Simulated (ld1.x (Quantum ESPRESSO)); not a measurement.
**A TM potential for Pa, from input to tests**

Task: generate the file, and judge it by its errors in other configurations, its logarithmic derivatives, its ghosts and its cutoff.

Method: ld1.x (Quantum ESPRESSO) 7.5, PBEsol, scalar-relativistic.

**1. The design**

Typed settings, in words:

```
element                 : protactinium (Pa, Z = 91)
type                    : norm-conserving Troullier–Martins (Kleinman–Bylander form)
frozen core             : [Rn]
valence charge          : 5
reference configuration : 5f2 6d1 7s2 7p0
partial waves           : 7s (bound): rc 2.60 bohr; 6d (bound): rc 2.70 bohr; 5f (bound): rc 1.65 bohr; 7p (bound, empty): rc 3.20 bohr
local potential         : the p channel
core correction         : not asked for
```

The outer shells as boxes (Hund's rule for the drawing; the calculation is spin-unpolarised):

```
[Rn] core
5f [↑ ][↑ ][  ][  ][  ][  ][  ]
6d [↑ ][  ][  ][  ][  ]
7s [↑↓]
7p [  ][  ][  ]
```

The nodes and maxima of the atom's own shells, from an earlier all-electron run, set the scale for the radii.

All-electron outer shells of the reference configuration (PBEsol, scalar-relativistic, ld1.x):

```tsv
shell	level (eV)	outermost node (bohr)	outermost maximum (bohr)
6s	-45.73	0.80	1.39
6p	-22.42	0.91	1.65
7s	-4.19	1.79	3.54
6d	-2.39	1.10	2.46
5f	-2.37	0.45	1.11
7p	-1.14	2.27	4.96
```

**2. Generating the potential**

The input, Pa.in:

```
 &input
   title='Pa', zed=91., rel=1, dft='PBESOL', iswitch=3,
   config='[Rn] 5f2 6d1 7s2 7p0',
   nld=4, rlderiv=3.50, eminld=-2.0, emaxld=5.0, deld=0.02
 /
 &inputp
   pseudotype=2, tm=.true., lloc=1,
   nlcc=.false.,
   file_pseudopw='Pa.UPF', file_wfcaegen='ae.wfc', file_wfcncgen='nc.wfc', file_beta='beta', file_chi='chi'
 /
4
7S  1  0   2.00   0.00  2.60  2.60  0.0
6D  3  2   1.00   0.00  2.70  2.70  0.0
5F  4  3   2.00   0.00  1.65  1.65  0.0
7P  2  1   0.00   0.00  3.20  3.20  0.0
 &test
   configts(1)='5f2 6d1 7s2 7p0'
 /
```

Launch:

```bash
ld1.x < Pa.in > Pa.out
```

What the program wrote to Pa.out (without the banner and most projector matrices):

```text
     Program LD1 v.7.5
     --------------------------- All-electron run ----------------------------

     Pa
     scalar relativistic calculation

     atomic number is 91.00
     dft =PBESOL   lsd =0 sic =0 latt =0  beta=0.20 tr2=1.0E-14
     Exchange-correlation= PBESOL
                           (   1   4  10   8   0   0   0)
     mesh =1291 r(mesh) = 100.90107 a.u. xmin = -7.00 dx = 0.01250
     1 Ry =  13.60569312 eV, c = 137.03599908

     n l     nl                  e(Ry)          e(Ha)          e(eV)
     1 0     1S 1( 2.00)     -8306.6738     -4153.3369   -113018.0546
     2 0     2S 1( 2.00)     -1546.6387      -773.3194    -21043.0918
     2 1     2P 1( 6.00)     -1289.0228      -644.5114    -17538.0481
     3 0     3S 1( 2.00)      -388.9620      -194.4810     -5292.0981
     3 1     3P 1( 6.00)      -317.2884      -158.6442     -4316.9280
     4 0     4S 1( 2.00)       -98.3342       -49.1671     -1337.9051
     4 1     4P 1( 6.00)       -74.9228       -37.4614     -1019.3768
     3 2     3D 1(10.00)      -254.2390      -127.1195     -3459.0985
     5 0     5S 1( 2.00)       -21.6541       -10.8270      -294.6188
     5 1     5P 1( 6.00)       -14.4673        -7.2336      -196.8370
     4 2     4D 1(10.00)       -51.0673       -25.5336      -694.8056
     6 0     6S 1( 2.00)        -3.3612        -1.6806       -45.7310
     5 2     5D 1(10.00)        -6.8405        -3.4202       -93.0693
     4 3     4F 1(14.00)       -25.6439       -12.8220      -348.9032
     6 1     6P 1( 6.00)        -1.6475        -0.8238       -22.4156
     5 3     5F 1( 2.00)        -0.1744        -0.0872        -2.3722
     6 2     6D 1( 1.00)        -0.1754        -0.0877        -2.3861
     7 0     7S 1( 2.00)        -0.3082        -0.1541        -4.1937
     7 1     7P 1( 0.00)        -0.0839        -0.0420        -1.1416

     final scf error:  7.8E-15 reached in  28 iterations

     Etot =  -54398.430886 Ry,  -27199.215443 Ha, -740128.357012 eV

     Ekin =   63764.280389 Ry,   31882.140194 Ha,  867557.231181 eV
     Encl = -137541.827958 Ry,  -68770.913979 Ha,-1871351.902767 eV
     Eh   =   20291.164411 Ry,   10145.582206 Ha,  276075.356088 eV
     Exc  =    -912.047729 Ry,    -456.023864 Ha,  -12409.041513 eV

     normalization and overlap integrals

     s(1S/1S) =  1.000000  <r> =   0.0139  <r2> =    0.0003  r(max) =   0.0082
     s(2S/2S) =  1.000000  <r> =   0.0582  <r2> =    0.0040  r(max) =   0.0492
     s(2P/2P) =  1.000000  <r> =   0.0541  <r2> =    0.0036  r(max) =   0.0419
     s(3S/3S) =  1.000000  <r> =   0.1502  <r2> =    0.0259  r(max) =   0.1390
     s(3P/3P) =  1.000000  <r> =   0.1543  <r2> =    0.0276  r(max) =   0.1407
     s(4S/4S) =  1.000000  <r> =   0.3259  <r2> =    0.1198  r(max) =   0.3093
     s(4P/4P) =  1.000000  <r> =   0.3507  <r2> =    0.1396  r(max) =   0.3293
     s(3D/3D) =  1.000000  <r> =   0.1403  <r2> =    0.0230  r(max) =   0.1152
     s(5S/5S) =  1.000000  <r> =   0.6817  <r2> =    0.5193  r(max) =   0.6467
     s(5P/5P) =  1.000000  <r> =   0.7680  <r2> =    0.6618  r(max) =   0.7147
     s(4D/4D) =  1.000000  <r> =   0.3643  <r2> =    0.1527  r(max) =   0.3334
     s(6S/6S) =  1.000000  <r> =   1.5082  <r2> =    2.5405  r(max) =   1.3863
     s(5D/5D) =  1.000000  <r> =   0.9068  <r2> =    0.9342  r(max) =   0.8201
     s(4F/4F) =  1.000000  <r> =   0.3623  <r2> =    0.1539  r(max) =   0.2906
     s(6P/6P) =  1.000000  <r> =   1.8638  <r2> =    3.9125  r(max) =   1.6514
     s(5F/5F) =  1.000000  <r> =   1.6146  <r2> =    3.3718  r(max) =   1.1070
     s(6D/6D) =  1.000000  <r> =   3.3272  <r2> =   13.2549  r(max) =   2.4636
     s(7S/7S) =  1.000000  <r> =   4.1152  <r2> =   19.1192  r(max) =   3.5400
     s(7P/7P) =  1.000000  <r> =   6.0870  <r2> =   42.6001  r(max) =   4.9612

     ------------------------ End of All-electron run ------------------------

     --------------------- Generating NC pseudopotential ---------------------

      Generating local pot.: lloc=1, matching radius rcloc =   3.2000

      Wfc   7S  rcut= 2.623  Using Troullier-Martins method

      Wfc   6D  rcut= 2.689  Using Troullier-Martins method

      Wfc   5F  rcut= 1.631  Using Troullier-Martins method

     ------------------- End of pseudopotential generation -------------------

     [... the all-electron block is printed once more ...]


     Computing logarithmic derivative in   3.51806
     Message from routine run_pseudo:
     Warning: convergence not achieved
     Computing logarithmic derivative in   3.51806
     Computing the partial wave expansion
     R is outside the sphere for l=    0 j= 0.00
       no projector for channel:   1
     R is outside the sphere for l=    2 j= 0.00
     R is outside the sphere for l=    3 j= 0.00

     ---------------------- Testing the pseudopotential ----------------------

     Pa
     scalar relativistic calculation

     atomic number is 91.00   valence charge is  5.00
     dft =PBESOL   lsd =0 sic =0 latt =0  beta=0.20 tr2=1.0E-14
     mesh =1291 r(mesh) = 100.90107 xmin = -7.00 dx = 0.01250

     n l     nl             e AE (Ry)        e PS (Ry)    De AE-PS (Ry)
     4 3     5F   1( 2.00)       -0.17435       -0.17433       -0.00002
     3 2     6D   1( 1.00)       -0.17537       -0.17537       -0.00000
     1 0     7S   1( 2.00)       -0.30823       -0.30823       -0.00000
     2 1     7P   1( 0.00)       -0.08391       -0.08392        0.00001

     eps = 2.1E-11  iter =201

     Etot =  -54398.430886 Ry,  -27199.215443 Ha, -740128.357012 eV
     Etotps =    -8.383275 Ry,      -4.191638 Ha,    -114.060269 eV

     Ekin =      20.840404 Ry,      10.420202 Ha,     283.548140 eV
     Encl =     -16.707599 Ry,      -8.353800 Ha,    -227.318471 eV
     Ehrt =       7.924639 Ry,       3.962319 Ha,     107.820202 eV
     Ecxc =      -2.274854 Ry,      -1.137427 Ha,     -30.950962 eV
     Epseu=     -18.165865 Ry,      -9.082932 Ha,    -247.159178 eV

     ---------------------- End of pseudopotential test ----------------------
```

It took 3.5 s on 1 thread of Neoverse-V2, shared host. (Generation and the later configuration tests together.)

Partial waves on a coarse radial grid (AE all-electron, PS pseudo):

```
r (bohr)    6d AE   6d PS
   0.160   0.0065  0.0008
   0.320   0.1438  0.0062
   0.480  -0.0908  0.0204
   0.640  -0.2489  0.0464
   0.800  -0.2418  0.0858
   0.960  -0.1315  0.1383
   1.120   0.0166  0.2019
   1.280   0.1635  0.2728
   1.440   0.2911  0.3460
   1.600   0.3934  0.4157
   1.760   0.4705  0.4768
   1.920   0.5250  0.5255
   2.080   0.5606  0.5599
   2.240   0.5810  0.5807
   2.400   0.5897  0.5896
   2.560   0.5894  0.5894
   2.720   0.5824  0.5824
   2.880   0.5707  0.5707
   3.040   0.5556  0.5556
   3.200   0.5381  0.5381
   3.360   0.5191  0.5191
   3.520   0.4990  0.4990
   3.680   0.4783  0.4783
   3.840   0.4573  0.4573
   4.000   0.4363  0.4363
   4.160   0.4154  0.4154
```

**3. Configuration tests**

The input, Pa.test.in:

```
 &input
   title='Pa', zed=91., rel=1, dft='PBESOL', iswitch=2,
   config='[Rn] 5f2 6d1 7s2 7p0'
 /
 &test
   file_pseudo='Pa.UPF', nconf=8,
   configts(1)='5f2 6d1 7s2 7p0',
   configts(2)='5f2 6d1 7s1 7p0',
   configts(3)='5f2 6d1 7s0 7p0',
   configts(4)='5f2 6d0 7s0 7p0',
   configts(5)='5f1 6d1 7s2 7p0',
   configts(6)='5f2 6d1.5 7s1.5 7p0',
   configts(7)='5f2 6d0 7s2 7p0',
   configts(8)='5f2 6d1 7s1.5 7p0'
 /
```

Launch:

```bash
ld1.x < Pa.test.in > Pa.test.out
```

Pa.test.out, the pseudopotential blocks, each with the warnings that came before it:

```text
     Warning: convergence not achieved
     ---------------------- Testing the pseudopotential ----------------------

     Pa
     scalar relativistic calculation

     atomic number is 91.00   valence charge is  5.00
     dft =PBESOL   lsd =0 sic =0 latt =0  beta=0.20 tr2=1.0E-14
     mesh =1291 r(mesh) = 100.90107 xmin = -7.00 dx = 0.01250

     n l     nl             e AE (Ry)        e PS (Ry)    De AE-PS (Ry)
     4 3     5F   1( 2.00)       -0.17435       -0.17433       -0.00002
     3 2     6D   1( 1.00)       -0.17537       -0.17537       -0.00000
     1 0     7S   1( 2.00)       -0.30823       -0.30823       -0.00000
     2 1     7P   1( 0.00)       -0.08391       -0.08392        0.00001

     eps = 1.0E-10  iter =201

     Etot =  -54398.430886 Ry,  -27199.215443 Ha, -740128.357012 eV
     Etotps =    -8.383275 Ry,      -4.191638 Ha,    -114.060269 eV

     Ekin =      20.840404 Ry,      10.420202 Ha,     283.548140 eV
     Encl =     -16.707599 Ry,      -8.353800 Ha,    -227.318471 eV
     Ehrt =       7.924639 Ry,       3.962319 Ha,     107.820202 eV
     Ecxc =      -2.274854 Ry,      -1.137427 Ha,     -30.950962 eV
     Epseu=     -18.165865 Ry,      -9.082932 Ha,    -247.159178 eV

     ---------------------- End of pseudopotential test ----------------------

     Warning: convergence not achieved
     ---------------------- Testing the pseudopotential ----------------------

     Pa
     [...]
     n l     nl             e AE (Ry)        e PS (Ry)    De AE-PS (Ry)
     4 3     5F   1( 2.00)       -0.60999       -0.62001        0.01003  !
     3 2     6D   1( 1.00)       -0.57653       -0.57936        0.00283
     1 0     7S   1( 1.00)       -0.67310       -0.67451        0.00141
     2 1     7P   1( 0.00)       -0.38654       -0.39695        0.01041  !

     eps = 3.3E-11  iter =201

     Etot =  -54397.943764 Ry,  -27198.971882 Ha, -740121.729375 eV
     Etotps =    -7.895141 Ry,      -3.947571 Ha,    -107.418868 eV
     dEtot_ae =       0.487122 Ry
     dEtot_ps =       0.488134 Ry,   Delta E=      -0.001012 Ry

     [...]
     ---------------------- End of pseudopotential test ----------------------

     ---------------------- Testing the pseudopotential ----------------------

     Pa
     [...]
     n l     nl             e AE (Ry)        e PS (Ry)    De AE-PS (Ry)
     4 3     5F   1( 2.00)       -1.10992       -1.13564        0.02572  !
     3 2     6D   1( 1.00)       -1.02719       -1.02578       -0.00141
     1 0     7S   1( 0.00)       -1.06861       -1.05510       -0.01350  !
     2 1     7P   1( 0.00)       -0.72292       -0.84413        0.12121  !

     eps = 7.6E-15  iter = 12

     Etot =  -54397.075602 Ry,  -27198.537801 Ha, -740109.917429 eV
     Etotps =    -7.028944 Ry,      -3.514472 Ha,     -95.633655 eV
     dEtot_ae =       1.355284 Ry
     dEtot_ps =       1.354331 Ry,   Delta E=       0.000953 Ry

     [...]
     ---------------------- End of pseudopotential test ----------------------

     Warning: n=4, l=3 expected 0 nodes, found 1
     ---------------------- Testing the pseudopotential ----------------------

     Pa
     [...]
     n l     nl             e AE (Ry)        e PS (Ry)    De AE-PS (Ry)
     4 3     5F   1( 2.00)       -1.78626       -1.83826        0.05200  !
     3 2     6D   1( 0.00)       -1.60753       -1.56014       -0.04739  !
     1 0     7S   1( 0.00)       -1.56387       -1.50712       -0.05675  !
     2 1     7P   1( 0.00)       -1.14330       -1.48629        0.34299  !

     eps = 3.3E-16  iter =  7

     Etot =  -54395.763441 Ry,  -27197.881721 Ha, -740092.064574 eV
     Etotps =    -5.735147 Ry,      -2.867574 Ha,     -78.030654 eV
     dEtot_ae =       2.667445 Ry
     dEtot_ps =       2.648128 Ry,   Delta E=       0.019317 Ry

     [...]
     ---------------------- End of pseudopotential test ----------------------

     Warning: convergence not achieved
     ---------------------- Testing the pseudopotential ----------------------

     Pa
     [...]
     n l     nl             e AE (Ry)        e PS (Ry)    De AE-PS (Ry)
     4 3     5F   1( 1.00)       -0.93123       -0.98606        0.05483  !
     3 2     6D   1( 1.00)       -0.71497       -0.73996        0.02498  !
     1 0     7S   1( 2.00)       -0.76089       -0.77548        0.01458  !
     2 1     7P   1( 0.00)       -0.43751       -0.56876        0.13125  !

     eps = 3.0E-11  iter =201

     Etot =  -54397.890672 Ry,  -27198.945336 Ha, -740121.007026 eV
     Etotps =    -7.816797 Ry,      -3.908398 Ha,    -106.352938 eV
     dEtot_ae =       0.540214 Ry
     dEtot_ps =       0.566478 Ry,   Delta E=      -0.026264 Ry

     [...]
     ---------------------- End of pseudopotential test ----------------------

     Warning: convergence not achieved
     ---------------------- Testing the pseudopotential ----------------------

     Pa
     [...]
     n l     nl             e AE (Ry)        e PS (Ry)    De AE-PS (Ry)
     4 3     5F   1( 2.00)       -0.14437       -0.13967       -0.00470
     3 2     6D   1( 1.50)       -0.15770       -0.15902        0.00131
     1 0     7S   1( 1.50)       -0.29575       -0.29510       -0.00065
     2 1     7P   1( 0.00)       -0.07871       -0.07849       -0.00021

     eps = 1.9E-10  iter =201

     Etot =  -54398.363214 Ry,  -27199.181607 Ha, -740127.436280 eV
     Etotps =    -8.316038 Ry,      -4.158019 Ha,    -113.145461 eV
     dEtot_ae =       0.067673 Ry
     dEtot_ps =       0.067237 Ry,   Delta E=       0.000435 Ry

     [...]
     ---------------------- End of pseudopotential test ----------------------

     Warning: convergence not achieved
     ---------------------- Testing the pseudopotential ----------------------

     Pa
     [...]
     n l     nl             e AE (Ry)        e PS (Ry)    De AE-PS (Ry)
     4 3     5F   1( 2.00)       -0.70222       -0.72032        0.01810  !
     3 2     6D   1( 0.00)       -0.63755       -0.63006       -0.00749  !
     1 0     7S   1( 2.00)       -0.71947       -0.72068        0.00122
     2 1     7P   1( 0.00)       -0.41801       -0.46516        0.04715  !

     eps = 4.1E-11  iter =201

     Etot =  -54398.033004 Ry,  -27199.016502 Ha, -740122.943551 eV
     Etotps =    -7.987868 Ry,      -3.993934 Ha,    -108.680480 eV
     dEtot_ae =       0.397882 Ry
     dEtot_ps =       0.395407 Ry,   Delta E=       0.002475 Ry

     [...]
     ---------------------- End of pseudopotential test ----------------------

     Warning: convergence not achieved
     ---------------------- Testing the pseudopotential ----------------------

     Pa
     [...]
     n l     nl             e AE (Ry)        e PS (Ry)    De AE-PS (Ry)
     4 3     5F   1( 2.00)       -0.38295       -0.38684        0.00389
     3 2     6D   1( 1.00)       -0.36855       -0.36980        0.00125
     1 0     7S   1( 1.50)       -0.48577       -0.48651        0.00074
     2 1     7P   1( 0.00)       -0.22960       -0.23122        0.00162

     eps = 2.7E-11  iter =201

     Etot =  -54398.232995 Ry,  -27199.116498 Ha, -740125.664566 eV
     Etotps =    -8.185088 Ry,      -4.092544 Ha,    -111.363791 eV
     dEtot_ae =       0.197891 Ry
     dEtot_ps =       0.198188 Ry,   Delta E=      -0.000296 Ry

     [...]
     ---------------------- End of pseudopotential test ----------------------
```

Energies count from the reference configuration 5f2 6d1 7s2 7p0; the error is all-electron less pseudo. A star marks tests that logged a warning.

| valence configuration | charge | ΔE all-electron (eV) | error AE − PS (meV) |
| --- | --- | --- | --- |
| 5f2 6d1 7s1 7p0 * | +1 | 6.628 | -14 |
| 5f2 6d1 7s0 7p0 | +2 | 18.440 | +13 |
| 5f2 6d0 7s0 7p0 * | +3 | 36.292 | +263 |
| 5f1 6d1 7s2 7p0 * | +1 | 7.350 | -357 |
| 5f2 6d1.5 7s1.5 7p0 * | 0 | 0.921 | +5.9 |
| 5f2 6d0 7s2 7p0 * | +1 | 5.413 | +34 |
| 5f2 6d1 7s1.5 7p0 * | +0.5 | 2.692 | -4.0 |

**4. Does it scatter like the atom?**

Taken from the files of the generation run. The phase is arctan(r·u′/u) with u = r·R, unwrapped, with energies in Ry. A pole is an energy at which the radial function vanishes at the test radius. The pseudo phase is shifted by a multiple of π to meet the all-electron one at the reference energy. Levels narrower than the energy grid can be missing from the poles. The last column is the largest difference on the grid between −1 and +1 Ry.

| channel | radius (bohr) | reference (Ry) | poles AE | poles PS | window around the reference with phases within 0.05 rad (Ry) | largest difference near zero (rad) |
| --- | --- | --- | --- | --- | --- | --- |
| s | 3.52 | -0.31 | 1.27 | 1.40, 4.52 | below 2.6 | 0.012 |
| p | 3.52 | -0.08 | -1.55, 2.58 | 0.16, 4.17 | -0.8 to 0.0 | 2.602 |
| d | 3.52 | -0.18 | 0.42, 4.63 | 0.48 | below 0.9 | 0.045 |
| f | 3.52 | -0.17 | -0.10, 2.83 | -0.09 | -0.2 to 0.0 | 0.398 |

Phases (rad) along the scan:

```
E (Ry)    p AE    p PS    f AE    f PS
 -2.00   1.240  -1.781   1.385   1.394
 -1.52  -1.612  -1.809   1.361   1.376
 -1.04  -1.784  -1.850   1.324   1.347
 -0.56  -1.882  -1.916   1.238   1.280
 -0.08  -2.063  -2.063  -1.628  -1.596
  0.40  -2.702  -5.303  -1.926  -1.804
  0.88  -4.078  -5.974  -2.285  -1.887
  1.36  -4.478  -7.033  -3.706  -2.005
  1.84  -4.613  -7.472  -4.434  -2.245
  2.32  -4.684  -7.640  -4.618  -2.880
  2.80  -4.734  -7.727  -4.708  -3.847
  3.28  -4.779  -7.782  -4.775  -4.281
  3.76  -4.830  -7.823  -4.849  -4.454
  4.24  -4.903  -7.859  -4.975  -4.544
  4.72  -5.055  -7.898  -5.411  -4.599
```

**5. Cutoff and ghost test in a Bessel basis**

This step uses the generator's waves and projectors in a separate script. Basis: spherical Bessel functions vanishing at 20 bohr, q² up to the cutoff; potential fixed at the reference.

All-electron valence levels (Ry): 7s -0.3082, 6d -0.1754, 5f -0.1744, 7p -0.0839. The lowest levels of each channel (Ry) by cutoff; the last column sums, over occupied levels, occupation times the distance from the level at 400 Ry. A positive value at high cutoff is not a bound level.

```
cutoff (Ry)     s #1     s #2     d #1     f #1     p #1  Σ f·Δε (mRy)
          8  -7.8705  -0.2953  -0.1730   0.0945  -0.0783         565.7
         12  -7.9748  -0.3067  -0.1750   0.0944  -0.0805         541.1
         18  -8.3258  -0.3070  -0.1753   0.0944  -0.0811         540.0
         25  -8.4303  -0.3071  -0.1754   0.0944  -0.0833         539.6
         35  -8.4863  -0.3079  -0.1754   0.0942  -0.0838         537.7
         50  -8.4989  -0.3081  -0.1754   0.0388  -0.0838         426.4
         60  -8.5000  -0.3082  -0.1754  -0.0880  -0.0838         172.7
         80  -8.5026  -0.3082  -0.1754  -0.1676  -0.0838          13.5
         90  -8.5030  -0.3082  -0.1754  -0.1725  -0.0838           3.7
        100  -8.5031  -0.3082  -0.1754  -0.1741  -0.0838           0.5
        120  -8.5031  -0.3082  -0.1754  -0.1743  -0.0838           0.1
        400  -8.5032  -0.3082  -0.1754  -0.1743  -0.0838           0.0
```

The sum stays within 10 mRy from 90 Ry and within 1 mRy from 100 Ry. The sum leaves out empty levels, which can need more. Ghost test: ghost state, bound below the all-electron valence or empty levels of the same l: s at -115.7 eV.

**6. What came out**

```
                                                quantity                                                          value
               cutoffs for 10 and 1 mRy, occupied levels                                               90 Ry and 100 Ry
                                            bound ghosts                                                s at -115.69 eV
                            largest test error (AE − PS)  -357 meV, for 5f1 6d1 7s2 7p0 (one of 7 tests with a warning)
largest phase difference near zero energy, channels read                                                      2.602 rad
```

It has a bound ghost (s), a state that the atom doesn't have, and that rules the file out. The worst unpolarised test, 5f1 6d1 7s2 7p0, is off by 357 meV on 7.3 eV; by total energies transferability rates as poor. The potential is hard: the looser tolerance needs 90 Ry. The slowest occupied level is 5f: taken alone it needs 100 Ry to come within 1 mRy, against 30 Ry for 7s. Of the channels read, p scatters worst near zero energy, by up to 2.60 rad. The pseudo curves have a pole with no partner nearby in the atom's: p at 0.16 Ry. At positive energy that is a spurious or a displaced resonance. All of this concerns the isolated atom, not yet a solid.
